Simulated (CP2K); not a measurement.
# BGeNH6 (SMILES B[NH][GeH3]): AM1

Aim: the energy change on altering one bond length of BGeNH6 at AM1, from 2 runs. 

The calculation is run with CP2K 2026.2.

3 further runs of the same task are left out: 3 set aside as unsound or not needed. Runs told in other sessions of the task aren't counted.

**1. Starting point**

The species is BGeNH6 (9 atoms), meant as a singlet with charge 0. SMILES: `B[NH][GeH3]`. The coordinates come from a PBE0-D4/def2-TZVP relaxation.

Bond lengths: B1–N2 1.392 Å, N2–Ge3 1.854 Å, B1–H4 1.199 Å, B1–H5 1.199 Å, N2–H6 1.010 Å, Ge3–H7 1.538 Å, Ge3–H8 1.530 Å, Ge3–H9 1.538 Å. Some angles: B1–N2–Ge3 126.2°, B1–N2–H6 117.9°, Ge3–N2–H6 115.9°, N2–B1–H4 119.2°, N2–B1–H5 119.6°, N2–Ge3–H7 109.1°, N2–Ge3–H8 106.5°, N2–Ge3–H9 109.1°, H4–B1–H5 121.2°, H7–Ge3–H8 111.5°.

**2. A single-point energy at AM1**

Contents of calc.inp:

```
&GLOBAL
 PROJECT calc
 RUN_TYPE ENERGY
 PRINT_LEVEL MEDIUM
&END GLOBAL

&FORCE_EVAL
 METHOD QUICKSTEP
 &DFT
  # Quickstep
  &QS
   METHOD AM1
   EPS_DEFAULT 1.0E-10
   &SE
    &COULOMB
     CUTOFF [angstrom] 50
     RC_RANGE [angstrom] 0
    &END COULOMB
    &EXCHANGE
     CUTOFF [angstrom] 50
     RC_RANGE [angstrom] 0
    &END EXCHANGE
   &END SE
  &END QS
  # isolated system
  &POISSON
   PERIODIC NONE
   POISSON_SOLVER ANALYTIC
  &END POISSON
  # self-consistent field
  &SCF
   SCF_GUESS ATOMIC
   EPS_SCF 1.0E-07
   MAX_SCF 80
   &DIAGONALIZATION
    ALGORITHM STANDARD
   &END DIAGONALIZATION
   &MIXING
    METHOD DIRECT_P_MIXING
    ALPHA 0.4
   &END MIXING
  &END SCF
  &PRINT
   &MOMENTS
    PERIODIC F
    REFERENCE COM
    MAX_MOMENT 1
   &END MOMENTS
   &MO ON
    ENERGIES T
    OCCUPATION_NUMBERS T
    NDIGITS 6
    &EACH
     QS_SCF 0
    &END EACH
    ADD_LAST NUMERIC
   &END MO
   &HIRSHFELD OFF
   &END HIRSHFELD
  &END PRINT
 &END DFT
 &SUBSYS
  &CELL
   ABC 13.5 13.7 14
   PERIODIC NONE
  &END CELL
  &COORD
   B     -0.874000     0.629500    -1.162900
   N     -0.023300     0.687100    -0.062700
   Ge     0.665200    -0.761400     0.866600
   H     -1.217900    -0.440700    -1.581000
   H     -1.249100     1.647000    -1.674800
   H      0.253900     1.598400     0.272500
   H      2.201600    -0.714800     0.804900
   H      0.114900    -2.015200     0.184600
   H      0.217300    -0.676000     2.335700
  &END COORD
  &TOPOLOGY
   &CENTER_COORDINATES
   &END CENTER_COORDINATES
  &END TOPOLOGY
 &END SUBSYS
&END FORCE_EVAL
```

The run is started by

```console
OMP_NUM_THREADS=1 cp2k.psmp -i calc.inp -o calc.out
```

What it wrote:

```text
CP2K| version string:                                       CP2K version 2026.2
[...]
 GLOBAL| Method name                                                        CP2K
[...]
 GLOBAL| Run type                                                         ENERGY
[...]
                             - Atoms:                                          9
[...]
                             - Spherical basis functions:                     18
[...]
 Number of electrons:                                                         18
[...]
     1 P_Mix/Diag. 0.40E+00    0.0     0.82015613       -11.6859188375 -1.17E+01
[...]
    21 DIIS/Diag.  0.60E-07    0.0     0.00000006       -16.2291396936 -7.46E-14
  *** SCF run converged in    21 steps ***
  Core-core repulsion energy [eV]:                            810.30204253155443
  Core Hamiltonian energy [eV]:                              -662.33525925514846
  Two-electron integral energy [eV]:                        -1179.16826628259173
  Electronic energy [eV]:                                   -1251.91939239644444
  Total energy [eV]:                                         -441.61734986488995
  Atomic reference energy [eV]:                               441.43392817223423
  Heat of formation [kcal/mol]:                                -4.22980505202088
[...]
 SE_DIPOLE| Moment [Debye]         -1.01950290       0.20441282      -1.32580079
 SE_DIPOLE| Derivative [a.u.]       0.00000000       0.00000000       0.00000000
 ENERGY| Total FORCE_EVAL ( QS ) energy [hartree]            -16.229139693624472
[...]
```

Run time: 0.26 s. Hardware: 1 thread of Arm Neoverse V1, shared host.

**3. The distorted shape at the same level**

Contents of qs.inp:

```
&GLOBAL
 PROJECT_NAME qs
 RUN_TYPE ENERGY
 PRINT_LEVEL MEDIUM
&END GLOBAL

&FORCE_EVAL
 METHOD Quickstep
 &DFT
  &QS
   METHOD AM1
   EPS_DEFAULT 1.0E-10
   &SE
    &COULOMB
     CUTOFF [angstrom] 50
     RC_RANGE [angstrom] 0
    &END COULOMB
    &EXCHANGE
     CUTOFF [angstrom] 50
     RC_RANGE [angstrom] 0
    &END EXCHANGE
   &END SE
  &END QS
  &POISSON
   PERIODIC NONE
   POISSON_SOLVER ANALYTIC
  &END POISSON
  &SCF
   SCF_GUESS ATOMIC
   EPS_SCF 1.0E-07
   MAX_SCF 80
   &DIAGONALIZATION
    ALGORITHM STANDARD
   &END DIAGONALIZATION
   &MIXING
    METHOD DIRECT_P_MIXING
    ALPHA 0.4
   &END MIXING
  &END SCF
  &PRINT
   &MOMENTS
    PERIODIC F
    REFERENCE COM
    MAX_MOMENT 1
   &END MOMENTS
   &MO ON
    ENERGIES T
    OCCUPATION_NUMBERS T
    NDIGITS 6
    &EACH
     QS_SCF 0
    &END EACH
    ADD_LAST NUMERIC
   &END MO
   &HIRSHFELD OFF
   &END HIRSHFELD
  &END PRINT
 &END DFT
 &SUBSYS
  &CELL
   ABC 13.6 14.2 14.3
   PERIODIC NONE
  &END CELL
  &COORD
   B     -0.686444     0.120733    -0.906941
   N      0.164256     0.178333     0.193259
   Ge     0.852756    -1.270167     1.122559
   H     -1.030344    -0.949467    -1.325041
   H     -1.249100     1.647000    -1.674800
   H      0.441456     1.089633     0.528459
   H      2.389156    -1.223567     1.060859
   H      0.302456    -2.523967     0.440559
   H      0.404856    -1.184767     2.591659
  &END COORD
  &TOPOLOGY
   &CENTER_COORDINATES
   &END CENTER_COORDINATES
  &END TOPOLOGY
 &END SUBSYS
&END FORCE_EVAL
```

The run is started by

```console
OMP_NUM_THREADS=1 cp2k.psmp -i qs.inp -o qs.out
```

What it wrote:

```text
CP2K| version string:                                       CP2K version 2026.2
[...]
 GLOBAL| Method name                                                        CP2K
[...]
 GLOBAL| Run type                                                         ENERGY
[...]
                             - Atoms:                                          9
[...]
                             - Spherical basis functions:                     18
[...]
 Number of electrons:                                                         18
[...]
     1 P_Mix/Diag. 0.40E+00    0.0     0.82074548       -11.7642079791 -1.18E+01
[...]
    23 DIIS/Diag.  0.31E-07    0.0     0.00000003       -16.1274939450 -2.49E-14
  *** SCF run converged in    23 steps ***
  Core-core repulsion energy [eV]:                            794.12702608621862
  Core Hamiltonian energy [eV]:                              -659.27891162151957
  Two-electron integral energy [eV]:                        -1147.39908569175168
  Electronic energy [eV]:                                   -1232.97845446739530
  Total energy [eV]:                                         -438.85142838117685
  Atomic reference energy [eV]:                               441.43392817223423
  Heat of formation [kcal/mol]:                                59.55386467599038
[...]
 SE_DIPOLE| Moment [Debye]         -1.23280091       0.86089938      -1.61884638
 SE_DIPOLE| Derivative [a.u.]       0.00000000       0.00000000       0.00000000
 ENERGY| Total FORCE_EVAL ( QS ) energy [hartree]            -16.127493944981421
[...]
```

It took 0.28 s on 1 thread of Arm Neoverse V1, shared host.

**4. Summary of results**

At AM1:

| quantity | value |
| --- | --- |
| first shape: total energy | -16.22914 Eh |
| first shape: dipole moment | 1.68 D |
| first shape: HOMO energy | -10.45 eV |
| first shape: heat of formation | -4.2 kcal/mol |
| distorted shape: total energy | -16.12749 Eh |
| distorted shape: dipole moment | 2.21 D |
| distorted shape: HOMO energy | -9.01 eV |
| distorted shape: heat of formation | 59.6 kcal/mol |
| energy change with the B1–H5 bond stretched from 1.199 to 1.799 Å | 2.766 eV |

**Reading.** With the B1–H5 bond stretched from 1.199 to 1.799 Å the energy rises by 2.77 eV (64 kcal/mol). The first shape isn't relaxed at this level, so the change isn't measured from a minimum.
